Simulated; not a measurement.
# InF (zincblende type): how the settings move a single-point run

Aim: see which settings change the result for InF (zincblende type), by how much, and at what cost.

Program: an electronic-structure code. Level of theory: reference: DFT, PBEsol, all-electron PAW with datasets made for the crystal, scalar-relativistic. These are calculated values, not measurements.

1 further run of the same task is left out (it didn't finish). Runs told in other sessions of the task aren't counted.

## 1. The starting structure

It takes space group F-43m (No. 216, cubic). The conventional cell has a = 5.533 Å, b = 5.533 Å, c = 5.533 Å, α = 90.00°, β = 90.00°, γ = 90.00°. Around In (site symmetry -43m) lie 4 F at 2.40 Å. F (site symmetry -43m) is surrounded by 4 In at 2.40 Å.

Coordinates:

```
CELL_PARAMETERS angstrom
0.00000 2.76645 2.76645
2.76645 0.00000 2.76645
2.76645 2.76645 0.00000
ATOMIC_POSITIONS crystal
In 0.00000 0.00000 0.00000
F 0.25000 0.25000 0.25000
```

## 2. Baseline

Input file input.yaml:

```yaml
crystal:
  lattice:
    - [0.0, 2.766449816, 2.766449816]
    - [2.766449816, 0.0, 2.766449816]
    - [2.766449816, 2.766449816, 0.0]
  atoms:
    - { symbol: In, position: [0.0, 0.0, 0.0] }
    - { symbol: F, position: [0.25, 0.25, 0.25] }
kpoints:
  mp_grid: { grid: [14, 14, 14] }
scf:
  occupations: { method: fermi_dirac, width: 0.08 }
hamiltonian:
  xc: pbesol
  pseudopotentials: { kind: all_electron, datasets: crystal }
output:
  forces: true
  stress: true
  eigenvalues: true
```

The run is started by

```console
dft run input.yaml --threads 1 --pin off --max-ram 2048MiB --backend cpu --events-out ev --progress --plain --runs-dir out
```

The main lines of its log:

```text
[...]
Basis set: ecut = 280 eV, 459 PW (Γ), exchange–correlation on 48×48×48 points (8 copies of the dense FFT grid, shifted against one another)
[...]
k-points: 104 of 2744 (time reversal used)
[...]
SCF iter   1: F=—  HF=-162685.190238 eV  |F-HF|=—  |Δ(HF+E_count)|=         —  Δρ=7.93e-2  dr2=2.83e0  ethr=1.38e-2  ⟨swp⟩=2.2  Hψ=7197  notcnv=0
preconditioner: auto → none  [insulator: Δε(μ)=1.254 eV  Ē_g=15.779 eV  σ=0.080 eV  W_gap=1.00  n_scr=14 (ndim 8)  ℏωp=24.2 eV  f_vac=0.008  D(μ)=0.00/eV (n_scr^D=0)  ε∞_Penn≈3.4]
SCF iter   2: F=—  HF=-162684.712294 eV  |F-HF|=—  |Δ(HF+E_count)|=   4.78e-1  Δρ=6.35e-2  dr2=1.15e0  ethr=1.38e-2  ⟨swp⟩=3.0  Hψ=3819  notcnv=0
[...]
SCF iter   8: F=—  HF=-162684.332322 eV  |F-HF|=—  |Δ(HF+E_count)|=   5.61e-7  Δρ=4.23e-5  dr2=6.74e-7  ethr=1.45e-8  ⟨swp⟩=3.0  Hψ=3149  notcnv=0  defer=1
SCF iter   9: F=-162684.332322 eV  HF=-162684.332322 eV  |F-HF|=1.51e-8  |Δ(HF+E_count)|=   1.26e-7  Δρ=5.61e-6  dr2=1.69e-8  ethr=3.37e-9  ⟨swp⟩=2.8  Hψ=2661  notcnv=0  defer=1
[...]
SCF converged after 9 iterations
Free energy (F): -162684.332317 eV
[...]
E sigma→0 (E₀):  -162684.332158 eV
[...]
Fermi energy:    9.031862 eV
[...]
  P = ⅓ Tr σ = 6.2831 GPa (62.831 kbar)
[...]
```

Wall time 18 s (1 thread of Arm Neoverse V1, shared host); peak memory 0.56 GiB.

## 3. Variant: occupations.method tetrahedron, preconditioner resta, width left out

input.yaml: that of step 2 with these lines changed.

```diff
@@ -11,3 +11,4 @@
 scf:
-  occupations: { method: fermi_dirac, width: 0.08 }
+  occupations: { method: tetrahedron }
+  mixing: { preconditioner: resta }
 hamiltonian:
```

The run is started by

```console
dft run input.yaml --threads 1 --pin off --max-ram 2048MiB --backend cpu --events-out ev --progress --plain --runs-dir out
```

Log, shortened:

```text
Warning: output.forces, output.stress, relax.cell or npt_langevin: where a Kohn–Sham band that disperses or a degenerate level is filled in part under the method tetrahedron, the forces or the stress that this run publishes need not agree with its energy (scf.occupations.method in the [...]
Pseudopotentials: kind: all_electron
Pseudopotential: In, paw, valence charge 21, recommended cutoff 280 eV (normal), Koelling and Harmon's equation, gaussian nucleus
Pseudopotential: F, paw, valence charge 7, recommended cutoff 280 eV (normal), Koelling and Harmon's equation, gaussian nucleus
Functional definition: PBEsol
[...]
davidson cushion auto → on  (no smearing: the cushion is to keep the highest requested band from converging to the state above it; pin scf.eigensolver.cushion to override)
Crystal: 2 atoms, lattice volume = 42.345 Å³
Basis set: ecut = 280 eV, 459 PW (Γ), exchange–correlation on 48×48×48 points (8 copies of the dense FFT grid, shifted against one another)
Bands: 14, of which v1, the nominal top of the filled ones, is band 10 counted from 1 (9 counted from 0)
Symmetry: 24 space group operations
Space group: F-43m (ITA 216), of the structure as read, at distance tolerance 3.5e-5 Å
k-points: 104 of 2744 (time reversal used)
[...]
SCF iter   1: F=—  HF=-162685.190331 eV  |F-HF|=—  |Δ(HF+E_count)|=         —  Δρ=7.91e-2  dr2=2.82e0  ethr=1.38e-2  ⟨swp⟩=2.2  Hψ=8000  notcnv=0
[...]
SCF converged after 10 iterations
Stability not checked: this state was not tested for a lower state beside it, because cold or Methfessel-Paxton smearing, or corrected tetrahedra, fill the levels in a way that the test cannot read (fill_not_monotonic; see scf.lower_state_search)
Free energy (F): -162684.332263 eV
[...]
E sigma→0 (E₀):  -162684.332263 eV
Past the cutoff: the bands carry plane waves up to 1.75 times it, of which those up to 1.5 times it add -0.000279 eV an atom, each by itself; the spheres take 0.000714 eV an atom off the energy for waves past 1.75 times it
By the cutoff:   a pressure is off by up to 0.011 GPa (1.2 times the spheres' own share and the shells' term, over an atom's volume, and 0.004 GPa: a bound that held against runs at twice the plane waves)
Past the cutoffs: a stress includes 0.0036 GPa for waves and charges beyond them, in addition to the slope of what the spheres take
In the spheres:  the bands' charges fall short by 2.6e-7 e at most (sound up to 1e-3), those of shells solved beside the bands by 1.6e-7 e (sound up to 5e-4)
Fermi energy:    8.617961 eV
[...]
  The terms above E_closure are by the made datasets' own strengths, without shells solved beside the bands.
--- Forces (eV/Å), atoms counted from 1 ---
  atom   1  In    -0.00000000     0.00000000    -0.00000000
  atom   2  F      0.00000000    -0.00000000    -0.00000000
[...]
--- Stress (GPa, compression-positive) ---
        6.289021      -0.000000       0.000000
       -0.000000       6.289021      -0.000000
        0.000000      -0.000000       6.289021
  P = ⅓ Tr σ = 6.2890 GPa (62.890 kbar)
  It holds what live shells' own plane waves past their cutoff add
--- Band table (eV; the first three rows and the last of 104) ---
  k-point 0: bands = ["-15.2857", "-5.5360", "-5.5360", "-5.5360", "-5.3985", "-5.3985", "3.4030", "3.4030", "3.4030", "3.4819", "15.2006", "15.2006"]
[...]
```

It took 20 s on 1 thread of Arm Neoverse V1, shared host; peak memory 0.56 GiB.

Changing the smearing and mixing leaves the energy as it was (-0.1 meV/atom). Cost: 10 SCF cycles against 9.

## 4. Comparison

```csv
run,ending,energy change,pressure (GPa),gap (eV),force (eV/Å),cycles,time
reference,converged,0,6.3,0.61,0.00,9,18 s
"1: occupations.method tetrahedron, preconditioner resta, width left out",converged,-0.1 meV/atom (σ→0),6.3,0.61,0.00,10,20 s
```

Residual by cycle in the longest SCF loop of each run; runs are numbered as in the table. The quantity is the density residual dr2, in eV.

```csv
cycle,reference,run 1
1,2.83,2.82
2,1.15,0.118
3,0.0667,0.0937
4,0.0281,0.00641
5,0.00438,4.2e-4
6,5.5e-5,1.5e-4
7,2.9e-6,1.8e-5
8,6.7e-7,3.1e-6
9,1.7e-8,1.9e-7
10,-,3.1e-9
```

What this shows: Changing the smearing and mixing leaves the energy as it was (-0.1 meV/atom). Cost: 10 SCF cycles against 9.

The gaps are Kohn-Sham values of a semilocal functional, not quasiparticle or optical gaps. Such gaps usually fall short of the measured ones. Spin-orbit coupling is left out, though the cell holds In; it can move the gap.
